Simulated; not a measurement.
# MoWSe2S2 interface cell: levels of theory, part 2 of 2

The task, for MoWSe2S2 interface cell: compare levels of theory; the runs are relaxing the atoms and single point.

DFT PBE+D3(BJ), scalar-relativistic, plane waves, PAW, and further levels as typed in the inputs.

### 7 Single point: HSE06, no spin, mesh 6×6×1

It takes the final geometry of step 2.

Input file input.yaml:

```yaml
crystal:
  lattice:
    - [3.22, 0.0, 0.0]
    - [-1.61, 2.7886018002, 0.0]
    - [0.0, 0.0, 25.545]
  atoms:
    - { symbol: S, position: [0.6666666667, 0.3333333333, 0.315501715] }
    - { symbol: Mo, position: [0.3333333333, 0.6666666667, 0.3759878838] }
    - { symbol: S, position: [0.6666666667, 0.3333333333, 0.4364358821] }
    - { symbol: Se, position: [0.3333333333, 0.6666666667, 0.5526386845] }
    - { symbol: W, position: [0.6666666667, 0.3333333333, 0.6195162637] }
    - { symbol: Se, position: [0.3333333333, 0.6666666667, 0.6864139925] }
scf:
  occupations: { method: gaussian, width: 0.01 }
  n_extra_bands: 6
output:
  eigenvalues: true
kpoints:
  mp_grid: { grid: [6, 6, 1] }
efield:
  axis: 3
  dipole_correction: true
hamiltonian:
  xc: hse06
```

Launch:

```
$ dft run input.yaml --threads 4 --pin off --max-ram 11264MiB --backend cpu --events-out ev --progress --plain --runs-dir out
```

Output, shortened:

```text
Warning: RAYON_NUM_THREADS=4 ignored (pool sized by the plan → 4); use --threads N
scf.n_extra_bands = 6 over 36 filled bands (N_el = 72.0): the run solves 42 bands
[...]
Pseudopotentials: kind: paw
Pseudopotential: S, paw, valence charge 6, recommended cutoff 420 eV (normal), S.paw
Pseudopotential: Mo, paw, valence charge 14, recommended cutoff 420 eV (normal), Mo.paw
Pseudopotential: Se, paw, valence charge 16, recommended cutoff 420 eV (normal), Se.paw
Pseudopotential: W, paw, valence charge 14, recommended cutoff 420 eV (normal), W.paw
Functional definition: HSE06
[...]
Crystal: 6 atoms, lattice volume = 229.376 Å³
Basis set: ecut = 420 eV, 4573 PW (Γ)
Bands: 42, of which v1, the nominal top of the filled ones, is band 36 counted from 1 (35 counted from 0)
Symmetry: 6 space group operations
Space group: P3m1 (ITA 156), of the structure as read, at distance tolerance 6.1e-5 Å
[...]
hybrid outer 2: dexx = +4.219e-6 eV, tail = 1.28e-7 eV, Δε = 3.17e-3 eV (about 1.59e-4 eV left of the loop's levels)
hybrid SCF converged: 2 outer / 17 inner (+9 warm-up), last move |dexx| = 4.22e-6 eV, tail = 1.28e-7 eV
Stability not checked: this state was not tested for a lower state beside it, because the functional holds exact exchange (a hybrid, or Hartree-Fock), whose exchange loop this test does not read (fock_operator; see scf.lower_state_search)
Free energy (F): -28094.294767 eV
Frozen-core exchange: fock
[...]
E sigma→0 (E₀):  -28094.294767 eV
Fermi energy:    3.553513 eV
Dipole field:    D = 0.004500 V/Å  (p = 0.005704 e·Å, saw-weighted, corrected)
Work function:   Φ+ = 4.8813 eV   Φ− = 4.9962 eV
Levels:          The Fermi level and band energies are counted from a zero that moves with the ramp; work functions are not
[...]
--- Band table (eV; the first three rows and the last of 7) ---
[...]
```

Run time: 36 s. Hardware: 4 threads of Intel Xeon Platinum 8375C at 2.90GHz (Ice Lake), shared host; peak memory 3.6 GiB.

### 8 Single point: HSE06 with spin-orbit coupling

It takes the final geometry of step 2.

input.yaml, as its differences from that of step 7:

```diff
@@ -14,5 +14,9 @@
   occupations: { method: gaussian, width: 0.01 }
-  n_extra_bands: 6
+  n_extra_bands: 8
 output:
   eigenvalues: true
+  write_density: true
+  write_potential: true
+  elf: true
+  volumetric_format: npy
 kpoints:
@@ -24 +28,5 @@
   xc: hse06
+  pseudopotentials: { kind: paw_fr }
+magnetization:
+  noncollinear: true
+  spin_orbit: true
```

Launch:

```
$ dft run input.yaml --threads 4 --pin off --max-ram 11264MiB --backend cpu --events-out ev --progress --plain --runs-dir out
```

Output, shortened:

```text
Warning: efield: disabling space-group detection — the sawtooth potential, wherever it has a slope (no amplitude and no dipole across the cell leave it none), breaks every operation that moves the coordinate along the field axis, and those that it keeps are not imposed on two spinor [...]
Warning: RAYON_NUM_THREADS=4 ignored (pool sized by the plan → 4); use --threads N
scf.n_extra_bands = 8 over 72 filled bands (N_el = 72.0): the run solves 80 bands
[...]
Pseudopotentials: kind: paw_fr
Pseudopotential: S, paw_fr, valence charge 6, recommended cutoff 420 eV (normal), S.paw#standard-fr
Pseudopotential: Mo, paw_fr, valence charge 14, recommended cutoff 420 eV (normal), Mo.paw#standard-fr
Pseudopotential: Se, paw_fr, valence charge 16, recommended cutoff 420 eV (normal), Se.paw#standard-fr
Pseudopotential: W, paw_fr, valence charge 14, recommended cutoff 420 eV (normal), W.paw#standard-fr
Functional definition: HSE06
[...]
WARN: The output density's exchange-correlation potential varies sharply where the density is thin. Do not read a vacuum level from v_tot or v_xc, or from such a field of the output density. On a cell that repeats whose density bears no net charge and no dipole along the vacuum's axis use [...]
hybrid SCF converged: 2 outer / 15 inner (+14 warm-up), last move |dexx| = 1.18e-5 eV, tail = 2.58e-7 eV
Magnetization: |M| = 0.0000 μB,  M = (+0.0000, +0.0000, +0.0000) μB
Absolute magnetization: 0.0000 μB (∫|m|)
  site 0: m = (+0.0000, +0.0000, +0.0000) μB, |m| = 0.0000 μB  (R = 1.00 Å)
  site 1: m = (+0.0000, +0.0000, +0.0000) μB, |m| = 0.0000 μB  (R = 1.00 Å)
  site 2: m = (+0.0000, +0.0000, +0.0000) μB, |m| = 0.0000 μB  (R = 1.00 Å)
  site 3: m = (+0.0000, +0.0000, +0.0000) μB, |m| = 0.0000 μB  (R = 1.04 Å)
  site 4: m = (+0.0000, +0.0000, +0.0000) μB, |m| = 0.0000 μB  (R = 1.04 Å)
  site 5: m = (+0.0000, +0.0000, +0.0000) μB, |m| = 0.0000 μB  (R = 1.04 Å)
Free energy (F): -28097.674093 eV
Frozen-core exchange: fock
[...]
E sigma→0 (E₀):  -28097.674093 eV
Fermi energy:    3.687607 eV
Dipole field:    D = 0.004778 V/Å  (p = 0.006056 e·Å, saw-weighted, corrected)
Work function:   Φ+ = 4.7436 eV   Φ− = 4.8656 eV
Levels:          The Fermi level and band energies are counted from a zero that moves with the ramp; work functions are not
[...]
--- Band table (eV; the first three rows and the last of 20) ---
[...]
```

Run time: 8.9 min. Hardware: 4 threads of Intel Xeon Platinum 8375C at 2.90GHz (Ice Lake), shared host; peak memory 9.2 GiB.

Density in a lattice plane of the grid's cell (edges 3.22 and 25.55 Å, at 0.333 of the third edge), which holds S and W.

Ten even steps from '0' (0.00 e/Å³) to '9' (4.58 e/Å³):
```
000000
000000
000000
000000
000000
010000
000241
000595
010000
000000
000222
000111
000111
000222
000000
000000
000000
000000
000000
000000
```
Columns run along the first of these edges and rows up along the second, over one cell in 6 and 20 even steps from the bottom left corner. Atoms in the plane (fractional): S at (0.67, 0.32), S at (0.67, 0.44), W at (0.67, 0.62).

ELF in the same plane.

Ten even steps from ' ' (0.00) to '@' (0.84):
```
            
            
            
            
::==::      
##%%##--..--
==**==--**--
::++::**%%**
##%%##==::==
  ::    ..  
##..##@@**@@
--..--######
--..--%%%%%%
##..##@@##@@
..  ..##@@##
            
            
            
            
            
```
Columns run along the first of these edges and rows up along the second, over one cell in 6 and 20 even steps from the bottom left corner. Atoms in the plane (fractional): S at (0.67, 0.32), S at (0.67, 0.44), W at (0.67, 0.62).

Both are smooth fields of the valence electrons: close to the nuclei they are not physical.

Outside the cores ELF peaks at 0.96 beside S, off the lines to its neighbours, 0.9 Å from S; 0.90 beside Se, off the lines to its neighbours, 1.0 Å from Se; 0.87 on the S–Mo line, 0.8 Å from S.

### 9 Results

This closing draws on all 2 parts.

| step | level | k mesh | energy (eV) | gap on the mesh (eV) | time |
| --- | --- | --- | --- | --- | --- |
| 2 | PBE+D3(BJ) | 12×12×1 | -28089.657 | 0.67 | 23 s |
| 3 | LDA | 12×12×1 | -27482.837 | 0.71 | 5.5 s |
| 4 | PBE | 12×12×1 | -28087.318 | 0.67 | 4.9 s |
| 5 | r2SCAN | 12×12×1 | -28137.376 | 0.75 | 12 s |
| 6 | PBE with spin-orbit coupling | 12×12×1 | -28113.427 | 0.45 | 30 s |
| 7 | HSE06 | 6×6×1 | -28094.295 | 1.01 | 36 s |
| 8 | HSE06 with spin-orbit coupling | 6×6×1 | -28097.674 | 0.73 | 8.9 min |

Totals of different systems or levels have different zeros; only balanced differences at one level mean anything.

The rows set the runs side by side; convergence of the settings was not tested in this session.
